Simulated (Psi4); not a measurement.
# UM06-L/cc-pVDZ (sweep point 1) run of GaHOF (SMILES [OH][Ga][F])

Aim: the energy change on altering one bond length of GaHOF at UM06-L/cc-pVDZ (sweep point 1), from 2 runs. Input form: a Python script.

The calculation is run with Psi4 1.11.

## (1) The structure to begin with

The species is GaHOF (4 atoms), meant as a doublet with charge 0. As SMILES, `[OH][Ga][F]`. The shape is that of a PBE0-D4/def2-TZVP optimisation.

Bond lengths: O1–Ga2 1.795 Å, Ga2–F3 1.759 Å, O1–H4 0.961 Å. Angles: O1–Ga2–F3 114.7°, Ga2–O1–H4 113.8°.

## (2) A single-point energy at UM06-L/cc-pVDZ (sweep point 1)

calc.py reads:

```python
import psi4

psi4.set_memory('1600 MB')
psi4.set_num_threads(1)
psi4.core.set_output_file('fgaho.out', False)

geom = psi4.geometry("""
0 2
O     -1.75461071     0.11565124    -0.62984572
Ga     1.51631624     0.40496831     0.22185385
F      2.74029185    -2.16940559     1.93318983
H     -2.39692862     1.53502453    -1.56355940
units au
symmetry c1
""")

options = {'basis': 'cc-pVDZ', 'reference': 'uks', 'puream': True, 'scf_type': 'pk', 'dft_radial_points': 99, 'dft_spherical_points': 590, 'maxiter': 150}
psi4.set_options(options)

result, w = psi4.energy("m06-l", molecule=geom, return_wfn=True)
print(f'm06-l energy: {result:.10f} Eh')
for k, v in sorted(psi4.core.scalar_variables().items()):
    print(f'{k:45s} {v:18.10f}')
```

Command:

```console
python calc.py
```

fgaho.out, cut to the lines that bear on the results:

```text
[...]
  Running in c1 symmetry.
[...]
  Nuclear repulsion =  182.368867515126112
[...]
  Multiplicity = 2
[...]
  Nalpha       = 25
  Nbeta        = 24
[...]
    Number of basis functions: 60
[...]
   @UKS iter   1: -2099.93016550329730   -3.44538e+00   1.62307e-02 ADIIS/DIIS
[...]
   @UKS iter  10: -2100.45276184386512   -1.11791e-08   5.09623e-07 DIIS
[...]
   @S^2 Observed:                7.522273227E-01
[...]
    Orbital Energies [Eh]
    ---------------------
    Alpha Occupied:
       1A   -371.983688     2A    -45.880544     3A    -40.537358
       4A    -40.535505     5A    -40.534065     6A    -24.461613
       7A    -18.988908     8A     -5.536594     9A     -3.776272
      10A     -3.771150    11A     -3.768247    12A     -1.111109
      13A     -0.979852    14A     -0.792730    15A     -0.792519
      16A     -0.790836    17A     -0.785767    18A     -0.784347
      19A     -0.471442    20A     -0.395119    21A     -0.343218
      22A     -0.334912    23A     -0.329819    24A     -0.290592
      25A     -0.205808
    Alpha Virtual:
[...]
  @UKS Final Energy: -2100.45276184386512
   => Energetics <=
    Nuclear Repulsion Energy =            182.3688675151261123
    One-Electron Energy =               -3291.2734240529025556
    Two-Electron Energy =                1102.9298450945977947
    DFT Exchange-Correlation Energy =     -94.4780504006866977
    Empirical Dispersion Energy =           0.0000000000000000
    VV10 Nonlocal Energy =                  0.0000000000000000
    Total Energy =                      -2100.4527618438651189
[...]
 Multipole Moments:
 ------------------------------------------------------------------------------------
     Multipole            Electronic (a.u.)      Nuclear  (a.u.)        Total (a.u.)
 ------------------------------------------------------------------------------------
 L = 1.  Multiply by 2.5417464519 to convert [e a0] to [Debye]
 Dipole X            :          3.5240785           -3.6501635           -0.1260850
 Dipole Y            :          0.9897154            0.1154909            1.1052063
 Dipole Z            :          0.5656761           -1.1780786           -0.6124025
 Magnitude           :                                                    1.2698091
[...]
```

The script printed:

```text
m06-l energy: -2100.4527618439 Eh
CURRENT ENERGY                                  -2100.4527618439
CURRENT REFERENCE ENERGY                        -2100.4527618439
DD SOLVATION ENERGY                                 0.0000000000
DFT FUNCTIONAL TOTAL ENERGY                     -2100.4527618439
DFT TOTAL ENERGY                                -2100.4527618439
DFT VV10 ENERGY                                     0.0000000000
DFT XC ENERGY                                     -94.4780504007
GRID ELECTRONS ALPHA                               25.0000004651
GRID ELECTRONS BETA                                24.0000005790
GRID ELECTRONS TOTAL                               49.0000010441
NUCLEAR REPULSION ENERGY                          182.3688675151
ONE-ELECTRON ENERGY                             -3291.2734240529
PCM POLARIZATION ENERGY                             0.0000000000
PE ENERGY                                           0.0000000000
SCF ITERATION ENERGY                            -2100.4527618439
SCF ITERATIONS                                     10.0000000000
SCF TOTAL ENERGY                                -2100.4527618439
TWO-ELECTRON ENERGY                              1102.9298450946
XC GRID RADIAL POINTS                              99.0000000000
XC GRID SPHERICAL POINTS                          590.0000000000
XC GRID TOTAL POINTS                           224590.0000000000
```

Wall time 25 s (1 thread of AMD EPYC 7R43 (Zen 3), shared host); peak memory 1.3 GiB.

## (3) The distorted shape

job.py reads:

```python
import psi4

psi4.set_memory('1600 MB')
psi4.set_num_threads(1)
psi4.set_output_file('run.log', False)

geom = psi4.geometry("""
0 2
O     -4.37138817    -0.11580620    -1.31121482
Ga     1.51631624     0.40496831     0.22185385
F      2.74029185    -2.16940559     1.93318983
H     -5.01370608     1.30356710    -2.24492850
units au
symmetry c1
""")

psi4.set_options({
    'reference': 'uks',
    'puream': True,
    'scf_type': 'pk',
    'dft_radial_points': 99,
    'dft_spherical_points': 590,
    'maxiter': 150,
})

e = psi4.energy('m06-l/cc-pVDZ')
print('E =', round(e, 9))
```

Command:

```console
python job.py
```

run.log, cut to the lines that bear on the results:

```text
[...]
  Running in c1 symmetry.
[...]
  Nuclear repulsion =  143.197573262302654
[...]
  Multiplicity = 2
[...]
  Nalpha       = 25
  Nbeta        = 24
[...]
    Number of basis functions: 60
[...]
   @UKS iter   1: -2099.92630696435299   -3.88083e+00   1.49549e-02 ADIIS/DIIS
[...]
   @UKS iter  12: -2100.38542738649767   -4.62069e-09   2.96911e-07 DIIS
[...]
   @S^2 Observed:                7.537036056E-01
[...]
    Orbital Energies [Eh]
    ---------------------
    Alpha Occupied:
       1A   -371.958730     2A    -45.855331     3A    -40.511396
       4A    -40.511357     5A    -40.508889     6A    -24.432980
       7A    -19.060170     8A     -5.504413     9A     -3.741697
      10A     -3.741689    11A     -3.734767    12A     -1.083121
      13A     -1.014098    14A     -0.759650    15A     -0.759625
      16A     -0.755378    17A     -0.755288    18A     -0.750577
      19A     -0.455648    20A     -0.382304    21A     -0.382006
      22A     -0.316879    23A     -0.310251    24A     -0.309323
      25A     -0.229037
    Alpha Virtual:
[...]
  @UKS Final Energy: -2100.38542738649767
   => Energetics <=
    Nuclear Repulsion Energy =            143.1975732623026545
    One-Electron Energy =               -3213.7670092635612491
    Two-Electron Energy =                1064.5633703226926627
    DFT Exchange-Correlation Energy =     -94.3793617079319631
    Empirical Dispersion Energy =           0.0000000000000000
    VV10 Nonlocal Energy =                  0.0000000000000000
    Total Energy =                      -2100.3854273864976676
[...]
 Multipole Moments:
 ------------------------------------------------------------------------------------
     Multipole            Electronic (a.u.)      Nuclear  (a.u.)        Total (a.u.)
 ------------------------------------------------------------------------------------
 L = 1.  Multiply by 2.5417464519 to convert [e a0] to [Debye]
 Dipole X            :          5.6288606           -6.4235457           -0.7946850
 Dipole Y            :          1.1402269           -0.1298185            1.0104084
 Dipole Z            :          1.1322276           -1.9002252           -0.7679975
 Magnitude           :                                                    1.4974210
[...]
```

Standard output:

```text
E = -2100.385427386
```

Wall time 28 s (1 thread of AMD EPYC 7R43 (Zen 3), shared host); peak memory 1.2 GiB.

## (4) Outcome

At UM06-L/cc-pVDZ (sweep point 1):

| quantity | value |
| --- | --- |
| first shape: total energy | -2100.45276 Eh |
| first shape: dipole moment | 3.23 D |
| first shape: HOMO energy (highest over α and β) | -5.60 eV |
| first shape: LUMO energy (lowest over α and β) | -4.53 eV |
| first shape: ⟨S²⟩ | 0.752 |
| distorted shape: total energy | -2100.38543 Eh |
| distorted shape: dipole moment | 3.81 D |
| distorted shape: HOMO energy (highest over α and β) | -6.18 eV |
| distorted shape: LUMO energy (lowest over α and β) | -5.34 eV |
| distorted shape: ⟨S²⟩ | 0.754 |
| energy change with the O1–Ga2 bond stretched from 1.795 to 3.231 Å | 1.832 eV |

In words: With the O1–Ga2 bond stretched from 1.795 to 3.231 Å the energy rises by 1.83 eV (177 kJ/mol). The first shape isn't relaxed at this level, so the change isn't measured from a minimum.
